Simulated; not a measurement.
# TmO4: a trial structure relaxed

Aim: relax a trial structure of TmO4 and see where it ends.

Computed with an electronic-structure code (DFT PBE, scalar-relativistic, plane waves, PAW; 4f electrons in the core of a trivalent norm-conserving potential, unless a step's input says otherwise).

3 further runs of the same task are left out: 2 that didn't finish, 1 set aside as unsound or not needed.

## (1) Starting point

Symmetry: F-43m, No. 216, cubic system. The conventional cell has a = 6.420 Å, b = 6.420 Å, c = 6.420 Å, α = 90.00°, β = 90.00°, γ = 90.00°. Around Tm (site symmetry -43m) lie 12 O at 2.68 Å. Around O (site symmetry 3m) lie 6 O at 2.11 to 2.43 Å and 3 Tm at 2.68 Å.

As a file:

```
Tm O
1.0
     0.00000    3.21005    3.21005
     3.21005    0.00000    3.21005
     3.21005    3.21005    0.00000
Tm O
1 4
Direct
  0.50000 0.50000 0.50000
  0.11609 0.11609 0.11609
  0.11609 0.11609 0.65172
  0.11609 0.65172 0.11609
  0.65172 0.11609 0.11609
```

Recipe of the guess: random cell by space group and Wyckoff sites (F-43m, No. 216). Its size is a rough estimate.

## (2) The guess as it stands, on a coarse mesh

The input, input.yaml:

```yaml
crystal:
  lattice:
    - [0.0, 3.21004626, 3.21004626]
    - [3.21004626, 0.0, 3.21004626]
    - [3.21004626, 3.21004626, 0.0]
  atoms:
    - { symbol: Tm, position: [0.5, 0.5, 0.5] }
    - { symbol: O, position: [0.11609303, 0.11609303, 0.11609303] }
    - { symbol: O, position: [0.11609303, 0.11609303, 0.6517209] }
    - { symbol: O, position: [0.11609303, 0.6517209, 0.11609303] }
    - { symbol: O, position: [0.6517209, 0.11609303, 0.11609303] }
basis:
  ecutwfc: 690
kpoints:
  mp_grid: { grid: [6, 6, 6] }
hamiltonian:
  xc: pbe
  pseudopotentials:
    kind: paw
    paw: { Tm: "pseudopotentials/pbe/nc/lanthanide_3plus/Tm.nc.paw" }
scf:
  occupations: { method: gaussian, width: 0.1 }
  lower_state_search: "off"
output:
  forces: true
  stress: true
  eigenvalues: true
```

The run is started by

```bash
> dft run input.yaml --threads 1 --pin off --max-ram 2560MiB --backend cpu --events-out ev --progress --plain --runs-dir out
```

What it wrote, cut to the lines that bear on the results:

```text
Warning: RAYON_NUM_THREADS=1 ignored (pool sized by the plan → 1); use --threads N
Tm: read from a norm-conserving record beside PAW files; such a site has no one-centre terms, and under a hybrid no exact exchange with its core (scaled_semilocal), whatever hamiltonian.pseudopotentials.frozen_core_exchange says
[...]
Pseudopotentials: kind: paw
Pseudopotential: Tm, nc, valence charge 11, recommended cutoff 680.284656 eV (normal), <dir>
Pseudopotential: O, paw, valence charge 6, recommended cutoff 420 eV (normal), O.paw
Functional definition: PBE
[...]
Crystal: 5 atoms, lattice volume = 66.155 Å³
Basis set: ecut = 690 eV, 2733 PW (Γ), exchange–correlation on 80×80×80 points (8 copies of the dense FFT grid, shifted against one another)
Bands: 23, of which v1, the nominal top of the filled ones, is band 18 counted from 1 (17 counted from 0)
Symmetry: 24 space group operations
Space group: F-43m (ITA 216), of the structure as read, at distance tolerance 4.0e-5 Å
k-points: 16 of 216 (time reversal used)
[...]
SCF iter   1: F=—  HF=-3510.576416 eV  |F-HF|=—  |Δ(HF+E_count)|=         —  Δρ=9.91e-2  dr2=4.35e0  ethr=3.10e-3  ⟨swp⟩=4.7  Hψ=1332  notcnv=0
[...]
SCF iter   8: F=-3509.347869 eV  HF=-3509.347869 eV  |F-HF|=7.70e-9  |Δ(HF+E_count)|=   3.52e-7  Δρ=5.62e-6  dr2=1.41e-8  ethr=2.86e-10  ⟨swp⟩=9.8  Hψ=1711  notcnv=0
[...]
SCF converged after 8 iterations
Free energy (F): -3509.347869 eV
[...]
E sigma→0 (E₀):  -3509.333100 eV
Entropy (-TS):   -0.029537 eV (-5.907 meV/atom)
Fermi energy:    6.515411 eV
[...]
--- Forces (eV/Å), atoms counted from 1 ---
  atom   1  Tm    -0.00000000     0.00000000     0.00000000
  atom   2  O      1.07227207     1.07227207     1.07227207
  atom   3  O     -1.07227207    -1.07227207     1.07227207
  atom   4  O     -1.07227207     1.07227207    -1.07227207
  atom   5  O      1.07227207    -1.07227207    -1.07227207
[...]
--- Stress (GPa, compression-positive) ---
      -16.508352       0.000000       0.000000
       -0.000000     -16.508352      -0.000000
        0.000000      -0.000000     -16.508352
  P = ⅓ Tr σ = -16.5084 GPa (-165.084 kbar)
--- Band table (eV; the first three rows and the last of 16) ---
  k-point 0: bands = ["-46.3440", "-18.9254", "-18.9254", "-18.9254", "-13.0199", "-9.6403", "-9.6403", "-9.6403", "-0.0240", "1.8762", "1.8762", "1.8762", "2.6581", "2.6581", "6.7643", "6.7643", "6.7643", "7.5657", "7.5657", "7.5657", "9.7445", "11.5827", "11.5827"]
[...]
```

It took 7.9 s on 1 thread of Intel Xeon at 2.70GHz, shared host; peak memory 0.33 GiB.

From the probe: pressure -16.5 GPa, largest force 1.86 eV/Å, gap on this mesh none (metal). A cheap, loose relaxation comes first.

## (3) Rough relaxation on the coarse mesh

Edit input.yaml of step 2 so:

```diff
@@ -27 +27,6 @@
   eigenvalues: true
+relax:
+  adjacent_minimum: "off"
+  f_tol: 0.04
+  max_steps: 70
+  cell: { stress_tol: 0.4 }
```

The run is started by

```bash
> dft run input.yaml --threads 1 --pin off --max-ram 2560MiB --backend cpu --events-out ev --progress --plain --runs-dir out
```

What it wrote:

```text
Warning: RAYON_NUM_THREADS=1 ignored (pool sized by the plan → 1); use --threads N
Tm: read from a norm-conserving record beside PAW files; such a site has no one-centre terms, and under a hybrid no exact exchange with its core (scaled_semilocal), whatever hamiltonian.pseudopotentials.frozen_core_exchange says
Engine: dft, x86_64-unknown-linux-gnu
[... 4 set-up lines as earlier in the session ...]
  parameter kappa = 0.804
  parameter beta = 0.06672455060314922
  exchange = pbe_x(kappa = kappa, mu = beta*pi^2/3)
  correlation = pbe_c(beta = beta)
Crystal: 5 atoms, lattice volume = 66.155 Å³
Basis set: ecut = 690 eV, 2733 PW (Γ), exchange–correlation on 80×80×80 points (8 copies of the dense FFT grid, shifted against one another)
Bands: 23, of which v1, the nominal top of the filled ones, is band 18 counted from 1 (17 counted from 0)
[... 2 set-up lines as earlier in the session ...]
k-points: 16 of 216 (time reversal used)
Non-local potential: Tm, projectors of the file, l = 0: 2, l = 1: 2, l = 2: 2, l = 3: 1
Non-local potential: O, projectors of the file, l = 0: 2, l = 1: 2, l = 2: 1
PAW form: soft (Blöchl's): semilocal exchange-correlation on the pseudo side does not see the compensation charge
PAW one-centre angular grid: O, 110 points (default); XC on 64 Gauss nodes
Initial density: superposition of atomic densities (chi_scale 0.1, normalization cell, long waves kept (reshape's long-wave potential 0.00 eV rms))
Initial wavefunctions: pseudopotential atomic-orbital guess
Functional: x = pbe(κ = 0.804, μ = 0.2195149727645171), c = pbe(β = 0.06672455060314922)
SCF iter   1: F=—  HF=-3510.576416 eV  |F-HF|=—  |Δ(HF+E_count)|=         —  Δρ=9.91e-2  dr2=4.35e0  ethr=3.10e-3  ⟨swp⟩=4.7  Hψ=1332  notcnv=0
preconditioner: auto → LDOS  [metal: Δε(μ)=0.072 eV  Ē_g=9.244 eV  σ=0.100 eV  W_gap=0.36  n_scr=14 (ndim 8)  ℏωp=23.7 eV  f_vac=0.011  D(μ)=4.93/eV (n_scr^D=58)  β→1.0]
SCF iter   2: F=—  HF=-3509.842734 eV  |F-HF|=—  |Δ(HF+E_count)|=   7.34e-1  Δρ=5.68e-2  dr2=1.67e0  ethr=3.10e-3  ⟨swp⟩=3.0  Hψ=874  notcnv=0  defer=19
SCF iter   3: F=—  HF=-3509.349029 eV  |F-HF|=—  |Δ(HF+E_count)|=   4.94e-1  Δρ=7.15e-3  dr2=2.67e-2  ethr=3.10e-3  ⟨swp⟩=3.2  Hψ=715  notcnv=0  defer=15
SCF iter   4: F=—  HF=-3509.348774 eV  |F-HF|=—  |Δ(HF+E_count)|=   2.56e-4  Δρ=3.07e-3  dr2=3.22e-3  ethr=7.64e-5  ⟨swp⟩=2.2  Hψ=734  notcnv=0  defer=13
SCF iter   5: F=—  HF=-3509.347907 eV  |F-HF|=—  |Δ(HF+E_count)|=   8.67e-4  Δρ=6.97e-4  dr2=2.27e-4  ethr=9.19e-6  ⟨swp⟩=2.1  Hψ=522  notcnv=0  defer=12
SCF iter   6: F=—  HF=-3509.347863 eV  |F-HF|=—  |Δ(HF+E_count)|=   4.38e-5  Δρ=1.24e-4  dr2=6.29e-6  ethr=6.49e-7  ⟨swp⟩=2.1  Hψ=605  notcnv=0  defer=12
SCF iter   7: F=—  HF=-3509.347868 eV  |F-HF|=—  |Δ(HF+E_count)|=   5.16e-6  Δρ=2.86e-5  dr2=3.47e-7  ethr=1.80e-8  ⟨swp⟩=2.0  Hψ=509  notcnv=0  defer=12
SCF iter   8: F=-3509.347869 eV  HF=-3509.347869 eV  |F-HF|=7.68e-9  |Δ(HF+E_count)|=   3.52e-7  Δρ=5.62e-6  dr2=1.41e-8  ethr=2.86e-10  ⟨swp⟩=9.8  Hψ=1712  notcnv=0
SCF 1 converged in 8 iterations: F = -3509.347869 eV  dr2 = 1.41e-8
relax step   1: F+E_penalty+E_count = -3509.34786882 eV  Δ(F+E_penalty+E_count) = +0.000e0 eV  max|allowed force component| = 1.072e0 eV/Å  Δτ_max = 0.0000 Å  P = -16.508 GPa  Ω = 66.155 Å³  (8 SCF iters, dr2 threshold 1.00e-7 eV, accepted)
Crystal: 5 atoms, lattice volume = 56.941 Å³
Basis set: ecut = 690 eV, 2397 PW (Γ), exchange–correlation on 80×80×80 points (8 copies of the dense FFT grid, shifted against one another)
Initial density: handed on by an earlier stage of this run
Initial wavefunctions: those handed on with the density
iter 1 solved again at ethr=6.37e-4 eV; its pass at ethr=3.10e-3 eV (dr2=2.23e-1 eV) is discarded
SCF iter   1: F=—  HF=-3510.492751 eV  |F-HF|=—  |Δ(HF+E_count)|=         —  Δρ=3.41e-2  dr2=2.23e-1  ethr=6.37e-4  ⟨swp⟩=1.0  Hψ=2180  notcnv=0
preconditioner: auto → LDOS  [metal: Δε(μ)=0.014 eV  Ē_g=13.865 eV  σ=0.100 eV  W_gap=0.08  n_scr=14 (ndim 8)  ℏωp=28.3 eV  f_vac=0.054  D(μ)=5.83/eV (n_scr^D=64)  β→1.0]
SCF iter   2: F=—  HF=-3510.446295 eV  |F-HF|=—  |Δ(HF+E_count)|=   4.65e-2  Δρ=1.00e-2  dr2=2.65e-2  ethr=6.36e-4  ⟨swp⟩=2.3  Hψ=708  notcnv=0
SCF iter   3: F=—  HF=-3510.439841 eV  |F-HF|=—  |Δ(HF+E_count)|=   6.45e-3  Δρ=1.21e-3  dr2=4.45e-4  ethr=7.58e-5  ⟨swp⟩=2.5  Hψ=751  notcnv=0  defer=2
SCF iter   4: F=—  HF=-3510.439947 eV  |F-HF|=—  |Δ(HF+E_count)|=   1.06e-4  Δρ=3.31e-4  dr2=4.25e-5  ethr=1.27e-6  ⟨swp⟩=2.0  Hψ=502  notcnv=0  defer=4
SCF iter   5: F=—  HF=-3510.439944 eV  |F-HF|=—  |Δ(HF+E_count)|=   3.37e-6  Δρ=8.37e-5  dr2=2.66e-6  ethr=1.21e-7  ⟨swp⟩=2.0  Hψ=502  notcnv=0  defer=4
SCF iter   6: F=-3510.439944 eV  HF=-3510.439944 eV  |F-HF|=9.18e-8  |Δ(HF+E_count)|=   6.80e-7  Δρ=1.38e-5  dr2=3.94e-8  ethr=1.43e-9  ⟨swp⟩=8.4  Hψ=1725  notcnv=0
SCF 2 converged in 6 iterations: F = -3510.439944 eV  dr2 = 3.94e-8
relax step   2: F+E_penalty+E_count = -3510.43994438 eV  Δ(F+E_penalty+E_count) = -1.092e0 eV  max|allowed force component| = 1.281e-1 eV/Å  Δτ_max = 0.0888 Å  P = -4.806 GPa  Ω = 56.941 Å³  energy of the carried Pulay correction = +9.477e-3 eV  (6 SCF iters, dr2 threshold 5.00e-7 eV, accepted)
Crystal: 5 atoms, lattice volume = 53.847 Å³
Basis set: ecut = 690 eV, 2229 PW (Γ), exchange–correlation on 80×80×80 points (8 copies of the dense FFT grid, shifted against one another)
iter 1 solved again at ethr=6.78e-5 eV; its pass at ethr=3.10e-3 eV (dr2=2.37e-2 eV) is discarded
SCF iter   1: F=—  HF=-3510.474065 eV  |F-HF|=—  |Δ(HF+E_count)|=         —  Δρ=7.82e-3  dr2=2.34e-2  ethr=6.78e-5  ⟨swp⟩=1.0  Hψ=2020  notcnv=0
preconditioner: auto → LDOS  [metal: Δε(μ)=0.027 eV  Ē_g=14.175 eV  σ=0.100 eV  W_gap=0.15  n_scr=14 (ndim 8)  ℏωp=29.1 eV  f_vac=0.063  D(μ)=5.77/eV (n_scr^D=64)  β→1.0]
SCF iter   2: F=—  HF=-3510.466689 eV  |F-HF|=—  |Δ(HF+E_count)|=   7.38e-3  Δρ=3.35e-3  dr2=2.97e-3  ethr=6.68e-5  ⟨swp⟩=2.0  Hψ=720  notcnv=0
SCF iter   3: F=—  HF=-3510.466046 eV  |F-HF|=—  |Δ(HF+E_count)|=   6.42e-4  Δρ=4.70e-4  dr2=7.59e-5  ethr=8.47e-6  ⟨swp⟩=2.6  Hψ=660  notcnv=0
SCF iter   4: F=—  HF=-3510.466064 eV  |F-HF|=—  |Δ(HF+E_count)|=   1.74e-5  Δρ=1.63e-4  dr2=9.04e-6  ethr=2.17e-7  ⟨swp⟩=2.0  Hψ=516  notcnv=0
SCF iter   5: F=-3510.466062 eV  HF=-3510.466062 eV  |F-HF|=9.67e-8  |Δ(HF+E_count)|=   1.51e-6  Δρ=2.86e-5  dr2=2.61e-7  ethr=1.43e-9  ⟨swp⟩=3.3  Hψ=1553  notcnv=0
SCF 3 converged in 5 iterations: F = -3510.466062 eV  dr2 = 2.61e-7
relax step   3: F+E_penalty+E_count = -3510.46606237 eV  Δ(F+E_penalty+E_count) = -2.612e-2 eV  max|allowed force component| = 8.412e-2 eV/Å  Δτ_max = 0.0111 Å  P = +3.072 GPa  Ω = 53.847 Å³  energy of the carried Pulay correction = +1.299e-2 eV  (5 SCF iters, dr2 threshold 5.00e-7 eV, accepted)
Crystal: 5 atoms, lattice volume = 54.971 Å³
iter 1 solved again at ethr=9.74e-6 eV; its pass at ethr=3.10e-3 eV (dr2=3.41e-3 eV) is discarded
SCF iter   1: F=—  HF=-3510.477294 eV  |F-HF|=—  |Δ(HF+E_count)|=         —  Δρ=2.93e-3  dr2=3.38e-3  ethr=9.74e-6  ⟨swp⟩=1.0  Hψ=1985  notcnv=0
preconditioner: auto → LDOS  [metal: Δε(μ)=0.036 eV  Ē_g=14.102 eV  σ=0.100 eV  W_gap=0.19  n_scr=14 (ndim 8)  ℏωp=28.8 eV  f_vac=0.074  D(μ)=5.74/eV (n_scr^D=64)  β→1.0]
SCF iter   2: F=—  HF=-3510.476278 eV  |F-HF|=—  |Δ(HF+E_count)|=   1.02e-3  Δρ=1.26e-3  dr2=4.58e-4  ethr=9.67e-6  ⟨swp⟩=2.0  Hψ=616  notcnv=0
SCF iter   3: F=—  HF=-3510.476164 eV  |F-HF|=—  |Δ(HF+E_count)|=   1.14e-4  Δρ=1.82e-4  dr2=1.18e-5  ethr=1.31e-6  ⟨swp⟩=2.6  Hψ=675  notcnv=0
SCF iter   4: F=—  HF=-3510.476168 eV  |F-HF|=—  |Δ(HF+E_count)|=   3.52e-6  Δρ=6.18e-5  dr2=1.34e-6  ethr=3.36e-8  ⟨swp⟩=2.0  Hψ=516  notcnv=0
SCF iter   5: F=-3510.476167 eV  HF=-3510.476167 eV  |F-HF|=1.36e-8  |Δ(HF+E_count)|=   1.99e-7  Δρ=1.11e-5  dr2=4.21e-8  ethr=1.43e-9  ⟨swp⟩=5.6  Hψ=1641  notcnv=0
SCF 4 converged in 5 iterations: F = -3510.476167 eV  dr2 = 4.21e-8
relax step   4: F+E_penalty+E_count = -3510.47616732 eV  Δ(F+E_penalty+E_count) = -1.010e-2 eV  max|allowed force component| = 9.911e-4 eV/Å  Δτ_max = 0.0041 Å  P = -0.073 GPa  Ω = 54.971 Å³  energy of the carried Pulay correction = +1.169e-2 eV  (5 SCF iters, dr2 threshold 5.00e-7 eV, accepted)
Initial wavefunctions: pseudopotential atomic-orbital guess (no wavefunctions were taken with the density)
iter 1 solved again at ethr=7.07e-8 eV; its pass at ethr=3.10e-3 eV (dr2=2.47e-5 eV) is discarded
SCF iter   1: F=—  HF=-3510.470777 eV  |F-HF|=—  |Δ(HF+E_count)|=         —  Δρ=4.08e-4  dr2=5.20e-6  ethr=7.07e-8  ⟨swp⟩=3.8  Hψ=2568  notcnv=0
preconditioner: auto → LDOS  [metal: Δε(μ)=0.036 eV  Ē_g=14.094 eV  σ=0.100 eV  W_gap=0.19  n_scr=14 (ndim 8)  ℏωp=28.8 eV  f_vac=0.070  D(μ)=5.77/eV (n_scr^D=64)  β→1.0]
SCF iter   2: F=—  HF=-3510.470794 eV  |F-HF|=—  |Δ(HF+E_count)|=   1.78e-5  Δρ=1.25e-5  dr2=2.90e-8  ethr=1.49e-8  ⟨swp⟩=2.5  Hψ=601  notcnv=0
SCF iter   3: F=—  HF=-3510.470796 eV  |F-HF|=—  |Δ(HF+E_count)|=   2.09e-6  Δρ=4.36e-6  dr2=5.59e-9  ethr=9.14e-12  ⟨swp⟩=7.2  Hψ=1716  notcnv=0
SCF iter   4: F=-3510.470796 eV  HF=-3510.470796 eV  |F-HF|=4.55e-13  |Δ(HF+E_count)|=   1.54e-9  Δρ=6.66e-7  dr2=1.15e-10  ethr=9.14e-12  ⟨swp⟩=4.5  Hψ=1187  notcnv=0
SCF 5 converged in 4 iterations: F = -3510.470796 eV  dr2 = 1.15e-10
relax step   5: F+E_penalty+E_count = -3510.47079649 eV  Δ(F+E_penalty+E_count) = +5.371e-3 eV  max|allowed force component| = 9.251e-4 eV/Å  Δτ_max = 0.0000 Å  P = -0.221 GPa  Ω = 54.971 Å³  stress off target by 2.21e-1 GPa  SCF on the basis re-selected at this cell (its energy is not comparable with the rows above)  (4 SCF iters)
basis re-selected at this cell: Δ(F+E_penalty+E_count) = +5.371e-3 eV, ΔP = -0.148 GPa vs the last step (what re-selecting the basis moved, of the pressure what is left beyond the Pulay correction that the steps carried, after the strain that the cell walked since its last selection, with what the two solves' SCF thresholds leave and, on support functions, any second-order correction that the steps lacked; it is no measure of the basis error at this ecutwfc). This SCF's stress stands 2.21e-1 GPa from its target on what of the cell is left free (relax.cell.stress_tol is 4.00e-1 GPa) and its largest allowed force component is 9.25e-4 eV/Å (relax.f_tol is 4.00e-2 eV/Å): within both
SCF converged after 4 iterations
Free energy (F): -3510.470796 eV
Harris-Foulkes:  -3510.470796 eV  (|F-HF|=4.55e-13)
Internal energy: -3510.441968 eV  (E = F + TS)
E sigma→0 (E₀):  -3510.456382 eV
Entropy (-TS):   -0.028829 eV (-5.766 meV/atom)
Fermi energy:    8.907560 eV
--- Per-component energies (eV) ---
  E_band       = -145.757745
  E_kinetic    = 993.354417
  E_local      = -1743.294834  (includes V_loc(G=0)·N_el)
  E_nonlocal   = 176.635342
  E_hartree    = 573.114561
  E_xc         = -608.633846
  E_vxc        = -582.659659  (∫ρ·V_xc dr)
  E_paw        = -626.530659  (= ΣΔE_a)
  E_vpaw       = -136.023112  (= ΣTr[D̂ρ^β])
  E_aug_tail   = 0.001053  (compensation charges beyond the density's cutoff)
  E_ewald      = -2275.088002
  E_smearing   = -0.028829  (= −TS)
  E_closure    = -0.000000  (closes the sum)
  Σ components = -3510.470796   (vs F -3510.470796, Δ=0.00e0)
--- Forces (eV/Å), atoms counted from 1 ---
  atom   1  Tm    -0.00000000     0.00000000     0.00000000
  atom   2  O      0.00092512     0.00092512     0.00092512
  atom   3  O     -0.00092512    -0.00092512     0.00092512
  atom   4  O     -0.00092512     0.00092512    -0.00092512
  atom   5  O      0.00092512    -0.00092512    -0.00092512
  max |Σ_I F_I| component: 1.07e-16 eV/Å
--- Stress (GPa, compression-positive) ---
       -0.220527       0.000000       0.000000
        0.000000      -0.220527      -0.000000
        0.000000       0.000000      -0.220527
  P = ⅓ Tr σ = -0.2205 GPa (-2.205 kbar)
--- Band table (eV; the first three rows and the last of 16) ---
  k-point 0: bands = ["-43.0508", "-15.7609", "-15.7609", "-15.7609", "-11.8375", "-7.5212", "-7.5212", "-7.5212", "1.0361", "3.3288", "3.3288", "3.3288", "4.1910", "4.1910", "9.2304", "9.2304", "9.2304", "10.2551", "10.2551", "10.2551", "12.7719", "15.1460", "15.1460"]
  k-point 1: bands = ["-43.0500", "-15.8416", "-15.7654", "-15.7654", "-11.5890", "-7.8568", "-7.5469", "-7.5469", "1.4696", "3.3986", "3.4627", "3.4627", "4.4750", "4.4750", "8.7912", "8.7912", "9.2376", "9.6158", "10.1882", "10.1882", "13.4280", "14.7039", "15.1123"]
  k-point 2: bands = ["-43.0486", "-15.9876", "-15.7742", "-15.7742", "-10.9913", "-8.6015", "-7.5982", "-7.5982", "2.0777", "3.8280", "3.8280", "4.1065", "5.1695", "5.1695", "7.6641", "7.6641", "8.1175", "9.2520", "10.0957", "10.0957", "13.2693", "15.1920", "15.1920"]
  k-point 15: bands = ["-43.0469", "-15.9810", "-15.8542", "-15.8474", "-9.9747", "-9.7918", "-7.6808", "-7.5284", "3.5427", "3.5989", "4.6916", "4.8449", "5.9439", "6.0987", "6.4112", "6.5415", "7.6681", "7.9855", "9.5173", "9.5636", "13.7013", "14.4312", "15.1151"]
--- Relaxed structure (4 steps of the walk, 4 accepted, 1 SCFs on fresh bases) ---
  F+E_penalty+E_count = -3510.47079649 eV   max|allowed force component| = 9.251e-4 eV/Å   (the final SCF, on the basis selected at the relaxed cell)
  cell:  # Å, volume = 54.9712 Å³
    - [1.371181434788944e-33, 3.0178789685314746, 3.0178789685314746]
    - [3.0178789685314746, -5.324719925641398e-35, 3.0178789685314746]
    - [3.0178789685314746, 3.0178789685314746, -2.0610739570750287e-34]
  atoms:
    - { symbol: Tm, position: [0.5, 0.5, 0.5] }
    - { symbol: O, position: [0.12471015061720674, 0.12471015061720674, 0.12471015061720674] }
    - { symbol: O, position: [0.12471015061720674, 0.12471015061720674, 0.6258695481483801] }
    - { symbol: O, position: [0.12471015061720675, 0.62586954814838, 0.1247101506172067] }
    - { symbol: O, position: [0.62586954814838, 0.12471015061720675, 0.1247101506172067] }
```

It took 31 s on 1 thread of Intel Xeon at 2.70GHz, shared host; peak memory 0.36 GiB.

Step by step:

```csv
step,energy from step 1 (eV/cell),largest force component (eV/Å),pressure (GPa),volume (Å³)
1,0.0000,1.0723,-16.51,66.16
2,-1.0921,0.1281,-4.81,56.94
3,-1.1182,0.0841,3.07,53.85
4,-1.1283,0.0010,-0.07,54.97
5,-1.1229,0.0009,-0.22,54.97
```

Step 1 is the start. Step 5 repeats the geometry before it on a plane-wave basis chosen anew for that cell, so its energy need not be comparable with the rows above.

Lengths and angles in the start's conventional setting:

|  | before | after | change |
| --- | --- | --- | --- |
| a (Å) | 6.420 | 6.036 | -6.0 % |
| b (Å) | 6.420 | 6.036 | -6.0 % |
| c (Å) | 6.420 | 6.036 | -6.0 % |
| volume (Å³/atom) | 13.23 | 10.99 | -16.9 % |
| shortest distance (Å) | 2.108 | 2.129 | +1.0 % |
| space group (0.01 Å) | F-43m | F-43m | same |

Forces and stress were held to the start's 24 operations: a distortion of lower symmetry was not tested.

[end of part 1 of 2]
